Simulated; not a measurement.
# KP: the cost of one run

Program: an electronic-structure code. Level of theory: DFT PBE, scalar-relativistic, plane waves, PAW. These are calculated values, not measurements.

2 further runs of the same task are left out: 1 that didn't finish, 1 set aside as unsound or not needed.

## 1. The system as given

It takes space group R-3m (No. 166, trigonal). Conventional cell: a = 4.698 Å, b = 4.698 Å, c = 11.916 Å, α = 90.00°, β = 90.00°, γ = 120.00°. K (site symmetry -3m) is surrounded by 6 P at 3.36 Å. P (site symmetry -3m) is surrounded by 6 K at 3.36 Å.

As a file:

```
CELL_PARAMETERS angstrom
2.34894 1.35616 3.97212
-2.34894 1.35616 3.97212
0.00000 -2.71232 3.97212
ATOMIC_POSITIONS crystal
K 0.00000 0.00000 0.00000
P 0.50000 0.50000 0.50000
```

The structure comes from the Materials Project (structure only).

(A quick probe on a coarse mesh, which set the mesh and smearing, is not shown.)

## 3. Full relaxation

The input, input.yaml:

```yaml
crystal:
  lattice:
    - [2.3489387663, 1.356160429, 3.9721190626]
    - [-2.3489387663, 1.356160429, 3.9721190626]
    - [0.0, -2.7123208581, 3.9721190626]
  atoms:
    - { symbol: K, position: [0.0, 0.0, 0.0] }
    - { symbol: P, position: [0.5, 0.5, 0.5], spin: 1.68 }
basis:
  ecutwfc: 420
kpoints:
  mp_grid: { grid: [12, 12, 12] }
hamiltonian:
  xc: pbe
scf:
  occupations: { method: gaussian, width: 0.1 }
output:
  forces: true
  stress: true
  eigenvalues: true
  populations: true
magnetization:
  spin_polarized: true
relax:
  adjacent_minimum: "off"
  f_tol: 0.005
  max_steps: 80
  cell: { stress_tol: 0.05 }
```

On the command line:

```sh
$ dft run input.yaml --threads 1 --pin off --max-ram 2560MiB --backend cpu --events-out ev --progress --plain --runs-dir out
```

What time and memory should one allow on 1 thread of Intel Xeon at 2.50GHz (Skylake/Cascade Lake), shared host?

About 3.6 min, with a peak of 0.63 GiB.
